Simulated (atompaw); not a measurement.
**Pseudopotential generation for rhenium: PAW (atompaw), LDA (PW92)**

Aim: build the potential from the settings below, then test how well it stands in for the atom: scattering, ghost states and the plane-wave cutoff that it needs.

Method: atompaw 4.2.0.5, LDA (PW92), scalar-relativistic.

### Step 1. Starting point

The settings as typed:

- element: rhenium (Re, Z = 75)
- type: PAW
- frozen core: [Kr] 4d10
- valence charge: 29
- reference configuration: 4f14 5s2 5p6 5d5 6s2 6p0
- partial waves: 5s (bound): rc 1.80 bohr; 6s (bound): rc 2.55 bohr; 5p (bound): rc 2.10 bohr; 6p (bound, empty): rc 2.55 bohr; 5d (bound): rc 2.55 bohr; 5d channel at 0.1 Ry: rc 2.55 bohr; 4f (bound): rc 0.50 bohr; 4f channel at -2.45 Ry: rc 0.50 bohr
- local potential: bessel scheme, radius 2.20 bohr
- core correction: smooth core density matched at 2.00 bohr
- augmentation charge: sinc compensation charge, radius 2.45 bohr; PAW radius 2.55 bohr; waves and projectors: custom rrkj gramschmidtortho

The outer shells as boxes (Hund's rule for the drawing; the calculation is spin-unpolarised):

```
[Kr] core
4d [↑↓][↑↓][↑↓][↑↓][↑↓]
4f [↑↓][↑↓][↑↓][↑↓][↑↓][↑↓][↑↓]
5s [↑↓]
5p [↑↓][↑↓][↑↓]
5d [↑ ][↑ ][↑ ][↑ ][↑ ]
6s [↑↓]
6p [  ][  ][  ]
```

The nodes and maxima of the atom's own shells, from an earlier all-electron run, set the scale for the radii.

All-electron outer shells of the reference configuration (LDA (PW92), scalar-relativistic, ld1.x):

```csv
shell,level (eV),outermost node (bohr),outermost maximum (bohr)
4p,-446.56,0.23,0.43
4d,-255.17,0.21,0.44
5s,-85.51,0.52,0.93
5p,-47.21,0.56,1.06
4f,-42.59,–,0.41
6s,-6.15,1.24,2.54
5d,-5.57,0.62,1.43
6p,-1.43,1.48,3.61
```

### Step 2. Generation

The input, Re.input:

```
Re 75
LDA-PW scalarrelativistic loggrid 2001 logderivrange -8 5 326
6 6 5 4 0 0
6 1 0
5 2 5
0 0 0
c
c
c
c
v
v
c
c
c
v
v
c
c
v
v
3
2.55 2.45 2.20 2.00
n
n
y
0.1
n
y
-2.45
n
custom rrkj gramschmidtortho sinc
bessel
1.80
2.55
2.10
2.55
2.55
2.55
0.50
0.50
PWSCFOUT
UPFDX 0.0125d0 UPFXMIN -7.d0 UPFZMESH 75.d0
END
```

Launch:

```sh
$ atompaw < Re.input > Re.log
```

What the program wrote to the file Re (summary file):

```text
 Completed calculations for Re (AE)

 Exchange-correlation type: LDA, Perdew-Wang correlation

 Radial integration grid is logarithmic 
 r0 =   9.1227854E-05 h =   6.8420890E-03   n =      2001 rmax =   8.0000000E+01

 Scalar relativistic calculation

 AEatom converged in  38 iterations
   nz     =  75.00
   delta  =       7.080771076488E-15

 All Electron Orbital energies:         
  n  l      occupancy      energy
  1  0      2.0000000E+00 -5.2630800E+03
  2  0      2.0000000E+00 -9.1260585E+02
  3  0      2.0000000E+00 -2.1125005E+02
  4  0      2.0000000E+00 -4.4035043E+01
  5  0      2.0000000E+00 -6.2847345E+00
  6  0      2.0000000E+00 -4.5234501E-01
  2  1      6.0000000E+00 -7.9668180E+02
  3  1      6.0000000E+00 -1.7707527E+02
  4  1      6.0000000E+00 -3.2821566E+01
  5  1      6.0000000E+00 -3.4699969E+00
  6  1      0.0000000E+00 -1.0530784E-01
  3  2      1.0000000E+01 -1.3827874E+02
  4  2      1.0000000E+01 -1.8754928E+01
  5  2      5.0000000E+00 -4.0942469E-01
  4  3      1.4000000E+01 -3.1305978E+00

 Total energy
   Total                    :   -33365.20557456538518

 ---
 Completed calculations for Re (SC)

 Exchange-correlation type: LDA, Perdew-Wang correlation

 Radial integration grid is logarithmic 
 r0 =   9.1227854E-05 h =   6.8420890E-03   n =      2001 rmax =   8.0000000E+01

 Scalar relativistic calculation

 SCatom converged in   4 iterations
   nz     =  75.00
   delta  =       3.920523679612E-17

 Valence Electron Orbital energies:         
  n  l      occupancy      energy
   5  0      2.0000000E+00 -6.2847345E+00
   6  0      2.0000000E+00 -4.5234501E-01
   5  1      6.0000000E+00 -3.4699969E+00
   6  1      0.0000000E+00 -1.0530784E-01
   5  2      5.0000000E+00 -4.0942468E-01
   4  3      1.4000000E+01 -3.1305978E+00

 Total energy
   Total                    :   -33365.20557449963962
   Valence                  :    -1374.68596265767974

 PAW parameters: 
       lmax =            3
         rc =    2.5610603459679071     
        irc =         1498
   rc_shape =    2.4580475191560072     
    rc_vloc =    2.2031532400635014     
    rc_core =    2.0018989718802893     
   Vloc: truncated form - Vps(r)=A.sin(qr)/r for r<rc
   Projector type: RRKJ pseudization + Gram-Schmidt ortho.
   Sinc^2 compensation charge shape zeroed at   2.4580E+00

 Number of basis functions     8
 No.   n  nodes  l      Energy         Cp coeff         Occ
  1    5    4    0   -0.6284735E+01  0.1000000E+01  0.2000000E+01
  2    6    5    0   -0.4523450E+00  0.5587358E+00  0.2000000E+01
  3    5    3    1   -0.3469997E+01  0.1000000E+01  0.6000000E+01
  4    6    4    1   -0.1053078E+00  0.6648512E+00  0.0000000E+00
  5    5    2    2   -0.4094247E+00  0.1000000E+01  0.5000000E+01
  6  999    3    2    0.1000000E+00  0.3218106E-01  0.0000000E+00
  7    4    0    3   -0.3130598E+01  0.1000000E+01  0.1400000E+02
  8  999    1    3   -0.2450000E+01  0.1197279E-01  0.0000000E+00

 Eigenvalues of overlap operator (in the basis of projectors):
    1        1.18189197E-02
    2        2.96858812E-01
    3        9.47522822E-01
    4        9.71983991E-01
    5        4.33046843E+00
    6        5.62257200E+00
    7        7.26541147E+00
    8        8.91681421E+01

 Orbital leakage outside PAW augmentation regions
   orb  is_core?  %out_of_sphere
   1 0    T           0.00
   2 0    T           0.00
   3 0    T          -0.00
   4 0    T           0.00
   5 0    F           0.09
   6 0    F          63.92
   2 1    T           0.00
   3 1    T           0.00
   4 1    T           0.00
   5 1    F           0.73
   6 1    F          90.24
   3 2    T           0.00
   4 2    T           0.00
   5 2    F          19.52
   4 3    F           0.02

 Summary of PAW energies
   Total valence energy     :  -1374.68597151344966
   Smooth energy            :    667.46366948388913
   One center               :  -2042.14964099733879
   Smooth kinetic           :    844.49309151453258
   Vloc energy              :   -183.91778595122364
   Smooth exch-corr         :    -52.16005401607217
   One-center xc            :   -589.36976871676200
```

Wall time 13 s (1 thread of Intel Xeon Platinum 8559C, shared host).

Partial waves on a coarse radial grid (AE all-electron, PS pseudo):

```csv
r (bohr),4f AE,4f PS,5d AE,5d PS
0.098,0.1758,0.0340,0.2249,0.0005
0.196,0.7348,0.3712,0.0404,0.0039
0.294,1.1719,0.9914,-0.2625,0.0130
0.392,1.3307,1.3276,-0.3477,0.0298
0.490,1.2975,1.2976,-0.2464,0.0559
0.588,1.1736,1.1736,-0.0597,0.0920
0.687,1.0180,1.0180,0.1450,0.1383
0.785,0.8639,0.8639,0.3279,0.1928
0.883,0.7230,0.7230,0.4777,0.2541
0.981,0.5997,0.5997,0.5921,0.3195
1.079,0.4948,0.4948,0.6738,0.3863
1.177,0.4068,0.4068,0.7277,0.4512
1.275,0.3338,0.3338,0.7592,0.5114
1.373,0.2736,0.2736,0.7730,0.5640
1.471,0.2243,0.2243,0.7733,0.6069
1.569,0.1838,0.1838,0.7634,0.6387
1.667,0.1507,0.1507,0.7462,0.6586
1.765,0.1236,0.1236,0.7238,0.6668
1.863,0.1015,0.1015,0.6979,0.6642
1.962,0.0833,0.0833,0.6694,0.6520
2.060,0.0685,0.0685,0.6400,0.6325
2.158,0.0564,0.0564,0.6100,0.6077
2.256,0.0465,0.0465,0.5799,0.5797
2.354,0.0384,0.0384,0.5503,0.5505
2.452,0.0317,0.0317,0.5213,0.5214
2.550,0.0262,0.0262,0.4932,0.4932
```

### Step 3. Scattering by logarithmic derivatives

Taken from the files of the generation run. The phase is arctan(r·u′/u) with u = r·R, unwrapped, with energies in Ry. A pole is an energy at which the radial function vanishes at the test radius. The pseudo phase is shifted by a multiple of π to meet the all-electron one at the reference energy. Levels narrower than the energy grid can be missing from the poles. The last column is the largest difference on the grid between −1 and +1 Ry.

```tsv
channel	radius (bohr)	reference (Ry)	poles AE	poles PS	window around the reference with phases within 0.05 rad (Ry)	largest difference near zero (rad)
s	2.56	-0.45	-6.26, 2.21	-6.26, 2.01	below 3.5	0.010
p	2.56	-0.11	-3.38, 3.98	-3.38, 4.12	the whole range	0.006
d	2.56	-0.41	0.19	0.19	below 3.0	0.000
f	2.56	-3.13	-3.14, 3.90	-3.14, 4.22	below 1.5	0.007
```

Phases (rad) along the scan:

```csv
E (Ry),s AE,s PS,d AE,d PS
-8.00,1.419,1.418,1.431,1.431
-7.52,1.412,1.411,1.427,1.427
-7.04,1.402,1.401,1.421,1.421
-6.56,1.379,1.378,1.416,1.416
-6.08,-1.717,-1.719,1.409,1.409
-5.60,-1.746,-1.748,1.402,1.402
-5.12,-1.760,-1.762,1.394,1.394
-4.64,-1.775,-1.777,1.384,1.384
-4.16,-1.792,-1.794,1.373,1.373
-3.68,-1.812,-1.814,1.358,1.358
-3.20,-1.838,-1.841,1.340,1.340
-2.72,-1.874,-1.877,1.315,1.316
-2.24,-1.926,-1.929,1.280,1.280
-1.76,-2.010,-2.013,1.221,1.221
-1.28,-2.168,-2.171,1.095,1.096
-0.80,-2.546,-2.548,0.592,0.592
-0.32,-3.453,-3.454,-1.170,-1.170
0.16,-4.172,-4.178,-1.561,-1.561
0.64,-4.446,-4.455,-1.691,-1.691
1.12,-4.574,-4.585,-1.781,-1.781
1.60,-4.649,-4.663,-1.879,-1.878
2.08,-4.701,-4.720,-2.025,-2.022
2.56,-4.741,-4.767,-2.325,-2.312
3.04,-4.777,-4.812,-3.076,-3.025
3.52,-4.812,-4.863,-3.945,-3.899
4.00,-4.850,-4.930,-4.308,-4.281
4.48,-4.895,-5.035,-4.466,-4.447
4.96,-4.957,-5.250,-4.553,-4.537
```

### Step 4. Cutoff and ghost test in a Bessel basis

This step uses the generator's waves and projectors in a separate script. Basis: spherical Bessel functions vanishing at 20 bohr, q² up to the cutoff; potential fixed at the reference.

Even at 400 Ry an occupied level stays 237 mRy from its reference, so no cutoffs are read. The ghost test is not conclusive.

### Step 5. Outcome

| quantity | value |
| --- | --- |
| cutoffs | not determined |
| bound ghosts | not determined |
| largest phase difference near zero energy, channels read | 0.010 rad |
| lowest eigenvalue of the overlap (Bessel basis) | 0.403 (s) |
| share of valence orbitals outside the PAW sphere | 5s 0 %, 6s 64 %, 5p 1 %, 6p 90 %, 5d 20 %, 4f 0 % |
| UPF file | written |

**Reading.** Even at 400 Ry an occupied level stays 237 mRy from its reference, so no cutoffs are read. Ghosts could not be judged. Near zero energy the phases of the channels with partial waves agree within 0.010 rad. All of this concerns the isolated atom, not yet a solid.
